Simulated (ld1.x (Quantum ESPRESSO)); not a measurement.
# F: generating and testing a PAW potential, part 2 of 2

Task: generate the file, and judge it by its errors in other configurations, its logarithmic derivatives, its ghosts and its cutoff.

ld1.x (Quantum ESPRESSO) 7.5; LDA (PW92), scalar-relativistic. Earlier steps stand in the parts before.

### Step 3. Testing the new file in other configurations

F.test.in

```
 &input
   title='F', zed=9., rel=1, dft='PW', iswitch=2,
   config='[He] 2s2 2p5 3d-2'
 /
 &test
   file_pseudo='F.UPF', nconf=10,
   configts(1)='2s2 2p5',
   configts(2)='2s2 2p4',
   configts(3)='2s2 2p3',
   configts(4)='2s2 2p2',
   configts(5)='2s2 2p4.5',
   configts(6)='2s2 2p5.3',
   configts(7)='2s2 2p1',
   configts(8)='2s1 2p6',
   configts(9)='2s2 2p5', lsdts(9)=1,
   configts(10)='2s2 2p4', lsdts(10)=1
 /
```

Launch:

```
$ ld1.x < F.test.in > F.test.out
```

F.test.out, the pseudopotential blocks:

```text
     ---------------------- Testing the pseudopotential ----------------------

     F
     scalar relativistic calculation

     atomic number is  9.00   valence charge is  7.00
     dft =SLA  PW   NOGX NOGC   lsd =0 sic =0 latt =0  beta=0.20 tr2=1.0E-14
     mesh =1105 r(mesh) =  99.76081 xmin = -7.00 dx = 0.01250

     n l     nl             e AE (Ry)        e PS (Ry)    De AE-PS (Ry)
     1 0     2S   1( 2.00)       -2.17916       -2.17922        0.00006
     2 1     2P   1( 5.00)       -0.83019       -0.83020        0.00001

     eps = 9.8E-16  iter =  4

     Etot =    -198.377594 Ry,     -99.188797 Ha,   -2699.064669 eV
     Etotps =   -57.926579 Ry,     -28.963289 Ha,    -788.131256 eV

     Ekin =      50.428701 Ry,      25.214351 Ha,     686.117437 eV
     Encl =    -131.483738 Ry,     -65.741869 Ha,   -1788.927395 eV
     Ehrt =      42.386076 Ry,      21.193038 Ha,     576.691941 eV
     Ecxc =     -19.257618 Ry,      -9.628809 Ha,    -262.013238 eV
     (Ecc =      -0.087109 Ry,      -0.043554 Ha,      -1.185175 eV)

     ---------------------- End of pseudopotential test ----------------------

     ---------------------- Testing the pseudopotential ----------------------

     F
     scalar relativistic calculation

     atomic number is  9.00   valence charge is  7.00
     dft =SLA  PW   NOGX NOGC   lsd =0 sic =0 latt =0  beta=0.20 tr2=1.0E-14
     mesh =1105 r(mesh) =  99.76081 xmin = -7.00 dx = 0.01250

     n l     nl             e AE (Ry)        e PS (Ry)    De AE-PS (Ry)
     1 0     2S   1( 2.00)       -3.46006       -3.46015        0.00009
     2 1     2P   1( 4.00)       -2.09172       -2.09178        0.00005

     eps = 4.0E-16  iter = 10

     Etot =    -196.940115 Ry,     -98.470057 Ha,   -2679.506764 eV
     Etotps =   -56.488996 Ry,     -28.244498 Ha,    -768.571948 eV
     dEtot_ae =       1.437480 Ry
     dEtot_ps =       1.437583 Ry,   Delta E=      -0.000103 Ry

     Ekin =      49.031633 Ry,      24.515816 Ha,     667.109346 eV
     Encl =    -121.146466 Ry,     -60.573233 Ha,   -1648.281634 eV
     Ehrt =      33.858925 Ry,      16.929462 Ha,     460.674137 eV
     Ecxc =     -18.233088 Ry,      -9.116544 Ha,    -248.073796 eV
     (Ecc =      -0.087109 Ry,      -0.043554 Ha,      -1.185175 eV)

     ---------------------- End of pseudopotential test ----------------------

     ---------------------- Testing the pseudopotential ----------------------

     F
     scalar relativistic calculation

     atomic number is  9.00   valence charge is  7.00
     dft =SLA  PW   NOGX NOGC   lsd =0 sic =0 latt =0  beta=0.20 tr2=1.0E-14
     mesh =1105 r(mesh) =  99.76081 xmin = -7.00 dx = 0.01250

     n l     nl             e AE (Ry)        e PS (Ry)    De AE-PS (Ry)
     1 0     2S   1( 2.00)       -4.96952       -4.96986        0.00034
     2 1     2P   1( 3.00)       -3.61028       -3.61062        0.00034

     eps = 8.3E-15  iter =  9

     Etot =    -194.109079 Ry,     -97.054540 Ha,   -2640.988564 eV
     Etotps =   -53.657686 Ry,     -26.828843 Ha,    -730.050015 eV
     dEtot_ae =       4.268515 Ry
     dEtot_ps =       4.268892 Ry,   Delta E=      -0.000377 Ry

     Ekin =      46.194132 Ry,      23.097066 Ha,     628.503185 eV
     Encl =    -108.045394 Ry,     -54.022697 Ha,   -1470.032475 eV
     Ehrt =      25.171925 Ry,      12.585963 Ha,     342.481492 eV
     Ecxc =     -16.978350 Ry,      -8.489175 Ha,    -231.002218 eV
     (Ecc =      -0.087109 Ry,      -0.043554 Ha,      -1.185175 eV)

     ---------------------- End of pseudopotential test ----------------------

     ---------------------- Testing the pseudopotential ----------------------

     F
     scalar relativistic calculation

     atomic number is  9.00   valence charge is  7.00
     dft =SLA  PW   NOGX NOGC   lsd =0 sic =0 latt =0  beta=0.20 tr2=1.0E-14
     mesh =1105 r(mesh) =  99.76081 xmin = -7.00 dx = 0.01250

     n l     nl             e AE (Ry)        e PS (Ry)    De AE-PS (Ry)
     1 0     2S   1( 2.00)       -6.67111       -6.67217        0.00106
     2 1     2P   1( 2.00)       -5.35437       -5.35533        0.00096

     eps = 7.9E-16  iter =  9

     Etot =    -189.644761 Ry,     -94.822381 Ha,   -2580.248426 eV
     Etotps =   -49.192600 Ry,     -24.596300 Ha,    -669.299416 eV
     dEtot_ae =       8.732833 Ry
     dEtot_ps =       8.733979 Ry,   Delta E=      -0.001146 Ry

     Ekin =      41.659486 Ry,      20.829743 Ha,     566.806188 eV
     Encl =     -92.317122 Ry,     -46.158561 Ha,   -1256.038426 eV
     Ehrt =      17.016518 Ry,       8.508259 Ha,     231.521529 eV
     Ecxc =     -15.551483 Ry,      -7.775742 Ha,    -211.588707 eV
     (Ecc =      -0.087109 Ry,      -0.043554 Ha,      -1.185175 eV)

     ---------------------- End of pseudopotential test ----------------------

     ---------------------- Testing the pseudopotential ----------------------

     F
     scalar relativistic calculation

     atomic number is  9.00   valence charge is  7.00
     dft =SLA  PW   NOGX NOGC   lsd =0 sic =0 latt =0  beta=0.20 tr2=1.0E-14
     mesh =1105 r(mesh) =  99.76081 xmin = -7.00 dx = 0.01250

     n l     nl             e AE (Ry)        e PS (Ry)    De AE-PS (Ry)
     1 0     2S   1( 2.00)       -2.78764       -2.78771        0.00007
     2 1     2P   1( 4.50)       -1.42591       -1.42593        0.00002

     eps = 7.9E-15  iter =  7

     Etot =    -197.816709 Ry,     -98.908354 Ha,   -2691.433431 eV
     Etotps =   -57.365649 Ry,     -28.682824 Ha,    -780.499413 eV
     dEtot_ae =       0.560886 Ry
     dEtot_ps =       0.560930 Ry,   Delta E=      -0.000044 Ry

     Ekin =      49.892448 Ry,      24.946224 Ha,     678.821334 eV
     Encl =    -126.675433 Ry,     -63.337716 Ha,   -1723.507063 eV
     Ehrt =      38.195918 Ry,      19.097959 Ha,     519.681941 eV
     Ecxc =     -18.778582 Ry,      -9.389291 Ha,    -255.495625 eV
     (Ecc =      -0.087109 Ry,      -0.043554 Ha,      -1.185175 eV)

     ---------------------- End of pseudopotential test ----------------------

     ---------------------- Testing the pseudopotential ----------------------

     F
     scalar relativistic calculation

     atomic number is  9.00   valence charge is  7.00
     dft =SLA  PW   NOGX NOGC   lsd =0 sic =0 latt =0  beta=0.20 tr2=1.0E-14
     mesh =1105 r(mesh) =  99.76081 xmin = -7.00 dx = 0.01250

     n l     nl             e AE (Ry)        e PS (Ry)    De AE-PS (Ry)
     1 0     2S   1( 2.00)       -1.84976       -1.84982        0.00006
     2 1     2P   1( 5.30)       -0.51071       -0.51073        0.00002

     eps = 2.7E-15  iter =  8

     Etot =    -198.577940 Ry,     -99.288970 Ha,   -2701.790515 eV
     Etotps =   -58.126947 Ry,     -29.063473 Ha,    -790.857402 eV
     dEtot_ae =      -0.200346 Ry
     dEtot_ps =      -0.200368 Ry,   Delta E=       0.000022 Ry

     Ekin =      50.611567 Ry,      25.305783 Ha,     688.605445 eV
     Encl =    -133.997348 Ry,     -66.998674 Ha,   -1823.126797 eV
     Ehrt =      44.766472 Ry,      22.383236 Ha,     609.078879 eV
     Ecxc =     -19.507637 Ry,      -9.753819 Ha,    -265.414929 eV
     (Ecc =      -0.087109 Ry,      -0.043554 Ha,      -1.185175 eV)

     ---------------------- End of pseudopotential test ----------------------

     ---------------------- Testing the pseudopotential ----------------------

     F
     scalar relativistic calculation

     atomic number is  9.00   valence charge is  7.00
     dft =SLA  PW   NOGX NOGC   lsd =0 sic =0 latt =0  beta=0.20 tr2=1.0E-14
     mesh =1105 r(mesh) =  99.76081 xmin = -7.00 dx = 0.01250

     n l     nl             e AE (Ry)        e PS (Ry)    De AE-PS (Ry)
     1 0     2S   1( 2.00)       -8.54051       -8.54267        0.00216
     2 1     2P   1( 1.00)       -7.30165       -7.30278        0.00113

     eps = 6.5E-16  iter =  9

     Etot =    -183.332949 Ry,     -91.666474 Ha,   -2494.371840 eV
     Etotps =   -42.879463 Ry,     -21.439732 Ha,    -583.404817 eV
     dEtot_ae =      15.044645 Ry
     dEtot_ps =      15.047116 Ry,   Delta E=      -0.002470 Ry

     Ekin =      35.208779 Ry,      17.604390 Ha,     479.039847 eV
     Encl =     -74.035117 Ry,     -37.017559 Ha,   -1007.299088 eV
     Ehrt =       9.952777 Ry,       4.976389 Ha,     135.414436 eV
     Ecxc =     -14.005903 Ry,      -7.002951 Ha,    -190.560012 eV
     (Ecc =      -0.087109 Ry,      -0.043554 Ha,      -1.185175 eV)

     ---------------------- End of pseudopotential test ----------------------

     ---------------------- Testing the pseudopotential ----------------------

     F
     scalar relativistic calculation

     atomic number is  9.00   valence charge is  7.00
     dft =SLA  PW   NOGX NOGC   lsd =0 sic =0 latt =0  beta=0.20 tr2=1.0E-14
     mesh =1105 r(mesh) =  99.76081 xmin = -7.00 dx = 0.01250

     n l     nl             e AE (Ry)        e PS (Ry)    De AE-PS (Ry)
     1 0     2S   1( 1.00)       -2.21471       -2.21470       -0.00002
     2 1     2P   1( 6.00)       -0.86015       -0.86018        0.00003

     eps = 1.2E-15  iter =  9

     Etot =    -197.025824 Ry,     -98.512912 Ha,   -2680.672904 eV
     Etotps =   -56.574781 Ry,     -28.287390 Ha,    -769.739105 eV
     dEtot_ae =       1.351770 Ry
     dEtot_ps =       1.351798 Ry,   Delta E=      -0.000028 Ry

     Ekin =      48.991868 Ry,      24.495934 Ha,     666.568321 eV
     Encl =    -128.576840 Ry,     -64.288420 Ha,   -1749.377022 eV
     Ehrt =      42.147457 Ry,      21.073728 Ha,     573.445363 eV
     Ecxc =     -19.137266 Ry,      -9.568633 Ha,    -260.375767 eV
     (Ecc =      -0.087109 Ry,      -0.043554 Ha,      -1.185175 eV)

     ---------------------- End of pseudopotential test ----------------------

     ---------------------- Testing the pseudopotential ----------------------

     F
     scalar relativistic calculation

     atomic number is  9.00   valence charge is  7.00
     dft =SLA  PW   NOGX NOGC   lsd =1 sic =0 latt =0  beta=0.20 tr2=1.0E-14
     mesh =1105 r(mesh) =  99.76081 xmin = -7.00 dx = 0.01250

     n l     nl             e AE (Ry)        e PS (Ry)    De AE-PS (Ry)
     1 0     2S   1( 1.00)       -2.23352       -2.23362        0.00011
     2 1     2P   1( 3.00)       -0.88314       -0.88313       -0.00002
     1 0     2S   2( 1.00)       -2.11374       -2.11378        0.00004
     2 1     2P   2( 2.00)       -0.76702       -0.76707        0.00005

     eps = 6.6E-15  iter =  8

     Etot =    -198.406610 Ry,     -99.203305 Ha,   -2699.459451 eV
     Etotps =   -57.955580 Ry,     -28.977790 Ha,    -788.525834 eV
     dEtot_ae =      -0.029016 Ry
     dEtot_ps =      -0.029001 Ry,   Delta E=      -0.000015 Ry

     Ekin =      50.458739 Ry,      25.229369 Ha,     686.526114 eV
     Encl =    -131.528930 Ry,     -65.764465 Ha,   -1789.542264 eV
     Ehrt =      42.407833 Ry,      21.203916 Ha,     576.987956 eV
     Ecxc =     -19.293221 Ry,      -9.646610 Ha,    -262.497639 eV
     (Ecc =      -0.087109 Ry,      -0.043554 Ha,      -1.185175 eV)

     ---------------------- End of pseudopotential test ----------------------

     ---------------------- Testing the pseudopotential ----------------------

     F
     scalar relativistic calculation

     atomic number is  9.00   valence charge is  7.00
     dft =SLA  PW   NOGX NOGC   lsd =1 sic =0 latt =0  beta=0.20 tr2=1.0E-14
     mesh =1105 r(mesh) =  99.76081 xmin = -7.00 dx = 0.01250

     n l     nl             e AE (Ry)        e PS (Ry)    De AE-PS (Ry)
     1 0     2S   1( 1.00)       -3.57113       -3.57138        0.00025
     2 1     2P   1( 3.00)       -2.20563       -2.20562       -0.00001
     1 0     2S   2( 1.00)       -3.29539       -3.29547        0.00008
     2 1     2P   2( 1.00)       -1.92429       -1.92444        0.00015

     eps = 8.0E-15  iter = 13

     Etot =    -197.080076 Ry,     -98.540038 Ha,   -2681.411028 eV
     Etotps =   -56.628881 Ry,     -28.314441 Ha,    -770.475177 eV
     dEtot_ae =       1.297519 Ry
     dEtot_ps =       1.297698 Ry,   Delta E=      -0.000179 Ry

     Ekin =      49.173982 Ry,      24.586991 Ha,     669.046103 eV
     Encl =    -121.349476 Ry,     -60.674738 Ha,   -1651.043726 eV
     Ehrt =      33.944823 Ry,      16.972411 Ha,     461.842842 eV
     Ecxc =     -18.398210 Ry,      -9.199105 Ha,    -250.320396 eV
     (Ecc =      -0.087109 Ry,      -0.043554 Ha,      -1.185175 eV)

     ---------------------- End of pseudopotential test ----------------------
```

The tests as a table, with energies relative to 2s2 2p5. Spin-polarised rows fill open shells by Hund's rule and count from the unpolarised reference.

| valence configuration | charge | ΔE all-electron (eV) | error AE − PS (meV) |
| --- | --- | --- | --- |
| 2s2 2p4 | +1 | 19.558 | -1.4 |
| 2s2 2p3 | +2 | 58.076 | -5.1 |
| 2s2 2p2 | +3 | 118.816 | -16 |
| 2s2 2p4.5 | +0.5 | 7.631 | -0.6 |
| 2s2 2p5.3 | -0.3 | -2.726 | +0.3 |
| 2s2 2p1 | +4 | 204.693 | -34 |
| 2s1 2p6 | 0 | 18.392 | -0.4 |
| 2s2 2p5 (spin-polarised) | 0 | -0.395 | -0.2 |
| 2s2 2p4 (spin-polarised) | +1 | 17.654 | -2.4 |

### Step 4. Does it scatter like the atom?

Taken from the files of the generation run. The phase is arctan(r·u′/u) with u = r·R, unwrapped, with energies in Ry. A pole is an energy at which the radial function vanishes at the test radius. The pseudo phase is shifted by a multiple of π to meet the all-electron one at the reference energy. Levels narrower than the energy grid can be missing from the poles. Left out: d, where the overlap operator is not positive , so their phases aren't trusted. The last column is the largest difference on the grid between −1 and +1 Ry.

| channel | radius (bohr) | reference (Ry) | poles AE | poles PS | window around the reference with phases within 0.05 rad (Ry) | largest difference near zero (rad) |
| --- | --- | --- | --- | --- | --- | --- |
| s | 1.05 | -2.18 | 4.03 | 4.02 | the whole range | 0.000 |
| p | 1.05 | -0.83 | 3.69 | 3.69 | the whole range | 0.000 |

Phases (rad) along the scan:

```tsv
E (Ry)	s AE	s PS	p AE	p PS
-4.00	0.353	0.353	0.900	0.900
-3.52	0.116	0.115	0.816	0.816
-3.04	-0.162	-0.162	0.703	0.703
-2.56	-0.443	-0.443	0.546	0.546
-2.08	-0.690	-0.690	0.327	0.327
-1.60	-0.886	-0.886	0.034	0.034
-1.12	-1.036	-1.036	-0.308	-0.309
-0.64	-1.150	-1.150	-0.634	-0.634
-0.16	-1.238	-1.238	-0.891	-0.891
0.32	-1.307	-1.307	-1.079	-1.078
0.80	-1.363	-1.363	-1.213	-1.213
1.28	-1.409	-1.409	-1.312	-1.312
1.76	-1.447	-1.447	-1.387	-1.387
2.24	-1.480	-1.480	-1.447	-1.447
2.72	-1.508	-1.508	-1.495	-1.495
3.20	-1.533	-1.534	-1.536	-1.536
3.68	-1.556	-1.556	-1.570	-1.570
4.16	-1.576	-1.577	-1.601	-1.601
4.64	-1.595	-1.596	-1.628	-1.628
```

### Step 5. Cutoff and ghost test in a Bessel basis

This step uses the generator's waves and projectors in a separate script. Basis: spherical Bessel functions vanishing at 20 bohr, q² up to the cutoff; potential fixed at the reference.

No cutoffs are read. The overlap operator is not positive in d (lowest eigenvalue -0.338), so the test is not defined there. The ghost test is not conclusive.

### Step 6. Outcome

This closing draws on all 2 parts.

| quantity | value |
| --- | --- |
| cutoffs | not determined |
| bound ghosts | not determined |
| largest test error (AE − PS), unpolarised tests | -34 meV, for 2s2 2p1 |
| largest phase difference near zero energy, channels read | 0.000 rad |
| lowest eigenvalue of the overlap (Bessel basis) | -0.338 (d) |

In words: The overlap operator is not positive definite in d, so a plane-wave run would break down once the basis is large enough. The worst unpolarised test, 2s2 2p1, is off by 34 meV on 204.7 eV; by total energies transferability rates as fair. That test lies far up in energy; among those under 40 eV, nearer to bonding, the largest error is 1.4 meV. No cutoffs are read. Ghosts could not be judged. Near zero energy the phases of the channels with partial waves that could be evaluated agree within 0.001 rad.

The calculation behind this took 1.6 s (wall time) on one thread of Arm Neoverse V1. The machine was shared with other jobs, which can slow a run.
